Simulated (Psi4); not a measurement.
**C2HClFIn (SMILES C#[C][In]([F])[Cl]) at wB97M-V/def2-SVP (core potential)**

What is the vertical singlet–triplet gap of C2HClFIn at wB97M-V/def2-SVP (core potential)? 

Program for the calculation: Psi4 1.11.

2 further runs of the same task are left out: 2 set aside as unsound or not needed. Runs told in other sessions of the task aren't counted.

**1. Starting point**

The species is C2HClFIn (6 atoms), meant as a singlet with charge 0. As SMILES, `C#[C][In]([F])[Cl]`. The coordinates come from a PBE0-D4/def2-TZVP relaxation.

Bond lengths: C1–C2 1.206 Å, C2–In3 2.048 Å, In3–F4 1.933 Å, In3–Cl5 2.293 Å, C1–H6 1.067 Å. Angles: C1–C2–In3 179.4°, C2–In3–F4 120.7°, C2–In3–Cl5 127.6°, F4–In3–Cl5 111.7°, C2–C1–H6 179.8°.

**2. The energy at wB97M-V/def2-SVP (core potential)**

Input file job.in:

```
memory 2.2 GB

molecule geom {
  C      2.05658894     0.64307380     3.21404619
  C      0.82940080     0.22695611     1.33924890
  In    -1.23928239    -0.44540845    -1.86081331
  F     -3.35161825    -3.41397922    -2.12348525
  Cl    -1.43468007     1.98326757    -5.44411199
  H      3.13977996     1.00609019     4.87530443
  units bohr
  symmetry c1
}

set {
  basis                def2-SVP
  puream               true
  e_convergence        1e-09
  d_convergence        1e-08
  scf_type             pk
  dft_radial_points    99
  dft_spherical_points 590
}

e = energy("wb97m-v")
```

Command:

```bash
$ psi4 -n 1 job.in job.out
```

job.out:

```text
[...]
    !!!  WARNING: ECP capability is in beta. Please check occupations closely.  !!!
[...]
  Running in c1 symmetry.
[...]
  Nuclear repulsion =  274.588230522929621
[...]
  Multiplicity = 1
[...]
  Nalpha       = 30
  Nbeta        = 30
[...]
    Number of basis functions: 91
[...]
   @RKS iter   1:  -826.38069479460648   -1.73377e+00   7.03894e-03 ADIIS/DIIS
[...]
   @RKS iter  13:  -826.58261354541105   -8.29914e-12   6.67622e-09 DIIS
[...]
    Orbital Energies [Eh]
    ---------------------
    Doubly Occupied:
       1A   -101.836196     2A    -24.850595     3A    -10.390479
       4A    -10.380412     5A     -9.636239     6A     -7.345992
       7A     -7.340373     8A     -7.339720     9A     -4.875811
      10A     -3.276548    11A     -3.267924    12A     -3.265737
      13A     -1.217715    14A     -0.967599    15A     -0.944812
      16A     -0.937673    17A     -0.935763    18A     -0.929123
      19A     -0.893133    20A     -0.875605    21A     -0.666747
      22A     -0.582028    23A     -0.502596    24A     -0.482179
      25A     -0.477279    26A     -0.450329    27A     -0.426437
      28A     -0.418219    29A     -0.411847    30A     -0.409638
[...]
  @RKS Final Energy:  -826.58261354541105
   => Energetics <=
    Nuclear Repulsion Energy =            274.5882305229296207
    One-Electron Energy =               -1759.3918407659452896
    Two-Electron Energy =                 707.0305661429149495
    DFT Exchange-Correlation Energy =     -49.0495045511551950
    Empirical Dispersion Energy =           0.0000000000000000
    VV10 Nonlocal Energy =                  0.2399351058448239
    Total Energy =                       -826.5826135454110499
[...]
 Multipole Moments:
 ------------------------------------------------------------------------------------
     Multipole            Electronic (a.u.)      Nuclear  (a.u.)        Total (a.u.)
 ------------------------------------------------------------------------------------
 L = 1.  Multiply by 2.5417464519 to convert [e a0] to [Debye]
 Dipole X            :         -6.7333924            7.4796576            0.7462652
 Dipole Y            :        -10.3111869           10.7658490            0.4546620
 Dipole Z            :          0.2781324            0.5966822            0.8748145
 Magnitude           :                                                    1.2364990
[...]
```

Wall time 60 s (1 thread of Intel Xeon 6975P-C (Granite Rapids), shared host); peak memory 1.2 GiB.

**3. The triplet at the same level**

Input file c2hclfin.inp:

```
memory 2200 MB

molecule {
  0 3
  C      1.088300     0.340300     1.700800
  C      0.438900     0.120100     0.708700
  In    -0.655800    -0.235700    -0.984700
  F     -1.773600    -1.806600    -1.123700
  Cl    -0.759200     1.049500    -2.880900
  H      1.661500     0.532400     2.579900
  symmetry c1
  no_reorient
  no_com
}

set globals {
  reference            uks
  puream               true
  e_convergence        1e-09
  d_convergence        1e-08
  scf_type             pk
  dft_radial_points    99
  dft_spherical_points 590
  maxiter              100
}

e, wfn = energy("wb97m-v/def2-SVP", return_wfn=True)
```

Command:

```bash
$ psi4 -n 1 c2hclfin.inp c2hclfin.out
```

c2hclfin.out:

```text
[...]
    !!!  WARNING: ECP capability is in beta. Please check occupations closely.  !!!
[...]
  Running in c1 symmetry.
[...]
  Nuclear repulsion =  274.588230394353843
[...]
  Multiplicity = 3
[...]
  Nalpha       = 31
  Nbeta        = 29
[...]
    Number of basis functions: 91
[...]
   @UKS iter   1:  -825.87421320309284   -1.26123e+00   8.85694e-03 DIIS/ADIIS
[...]
   @UKS iter  40:  -826.37949799523881   -3.26281e-11   7.72196e-09 DIIS
[...]
   @S^2 Observed:                2.005400907E+00
[...]
    Orbital Energies [Eh]
    ---------------------
    Alpha Occupied:
       1A   -101.818198     2A    -24.831752     3A    -10.460438
       4A    -10.452227     5A     -9.618150     6A     -7.328094
       7A     -7.322141     8A     -7.321794     9A     -4.849291
      10A     -3.245901    11A     -3.243282    12A     -3.241023
      13A     -1.199031    14A     -0.980715    15A     -0.945111
      16A     -0.916820    17A     -0.909826    18A     -0.907603
      19A     -0.902830    20A     -0.872730    21A     -0.721034
      22A     -0.602818    23A     -0.517209    24A     -0.501399
      25A     -0.498642    26A     -0.461011    27A     -0.459813
      28A     -0.435795    29A     -0.408644    30A     -0.402106
      31A     -0.209235
[...]
  @UKS Final Energy:  -826.37949799523881
   => Energetics <=
    Nuclear Repulsion Energy =            274.5882303943538432
    One-Electron Energy =               -1759.4145187753117625
    Two-Electron Energy =                 707.2554721252522540
    DFT Exchange-Correlation Energy =     -49.0481534188640822
    Empirical Dispersion Energy =           0.0000000000000000
    VV10 Nonlocal Energy =                  0.2394716793310477
    Total Energy =                       -826.3794979952388076
  UHF NO Occupations:
  HONO-2 :   29  A 1.9985155
  HONO-1 :   30  A 1.0000000
[...]
 Multipole Moments:
 ------------------------------------------------------------------------------------
     Multipole            Electronic (a.u.)      Nuclear  (a.u.)        Total (a.u.)
 ------------------------------------------------------------------------------------
 L = 1.  Multiply by 2.5417464519 to convert [e a0] to [Debye]
 Dipole X            :         61.4976427          -60.1233374            1.3743052
 Dipole Y            :          0.7620695           -0.1375721            0.6244975
 Dipole Z            :        120.4353237         -118.5432757            1.8920480
 Magnitude           :                                                    2.4204457
[...]
```

Wall time 3.2 min (1 thread of Intel Xeon 6975P-C (Granite Rapids), shared host); peak memory 1.2 GiB.

**4. Summary of results**

At wB97M-V/def2-SVP (core potential):

| quantity | value |
| --- | --- |
| singlet: total energy | -826.58261 Eh |
| singlet: dipole moment | 3.14 D |
| singlet: HOMO energy | -11.15 eV |
| singlet: LUMO energy | -0.12 eV |
| singlet: HOMO–LUMO gap | 11.03 eV |
| triplet: total energy | -826.37950 Eh |
| triplet: dipole moment | 6.15 D |
| triplet: HOMO energy (highest over α and β) | -5.69 eV |
| triplet: LUMO energy (lowest over α and β) | -4.78 eV |
| triplet: ⟨S²⟩ | 2.005 |
| vertical energy of the triplet above the singlet | 5.527 eV |

**Reading.** At this shape the triplet lies 5.53 eV (533 kJ/mol) above the singlet.
